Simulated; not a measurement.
# NiSb: the cost of one run

Method: DFT PBE, scalar-relativistic, plane waves, PAW.

2 further runs of the same task are left out: 2 set aside as unsound or not needed.

### 1 The structure to begin with

Symmetry: P4/mmm, No. 123, tetragonal system. Conventional cell: a = 2.889 Å, b = 2.889 Å, c = 2.901 Å, α = 90.00°, β = 90.00°, γ = 90.00°. Al (site symmetry 4/mmm) has 8 Ni at 2.51 Å as nearest neighbours. Ni (site symmetry 4/mmm) is surrounded by 8 Al at 2.51 Å.

Structure file:

```
Al Ni
1.0
     2.04281   -2.04281    0.00000
     2.04281    2.04281    0.00000
     0.00000    0.00000    2.90114
Al Ni
1 1
Direct
  0.00000 0.00000 0.00000
  0.50000 0.50000 0.50000
```

It goes back to an entry of the Materials Project, which need not be the stable form.

It is the result of an earlier relaxation at this level (volume 12.11 Å³/atom; gap on the mesh: none (metal)).

(A quick probe on a coarse mesh, which set the mesh and smearing, is not shown.)

### 3 A loose first relaxation (NiSb, the other end member)

input.yaml reads:

```yaml
crystal:
  lattice:
    - [2.141929549, -2.1419355576, 0.0]
    - [2.141929549, 2.1419355576, 0.0]
    - [0.0, 0.0, 3.0419130158]
  atoms:
    - { symbol: Sb, position: [0.0, 0.0, 0.0] }
    - { symbol: Ni, position: [0.5, 0.5, 0.5] }
basis:
  ecutwfc: 420
kpoints:
  mp_grid: { grid: [6, 6, 6] }
hamiltonian:
  xc: pbe
scf:
  occupations: { method: gaussian, width: 0.1 }
output:
  forces: true
  stress: true
  eigenvalues: true
relax:
  adjacent_minimum: "off"
  f_tol: 0.05
  max_steps: 60
  cell: { stress_tol: 0.5 }
```

On the command line:

```console
$ dft run input.yaml --threads 1 --pin off --max-ram 2560MiB --backend cpu --events-out ev --progress --plain --runs-dir out
```

What time and memory should one allow on 1 thread of Arm Neoverse V1, shared host?

About 9.9 s, with a peak of 0.32 GiB.
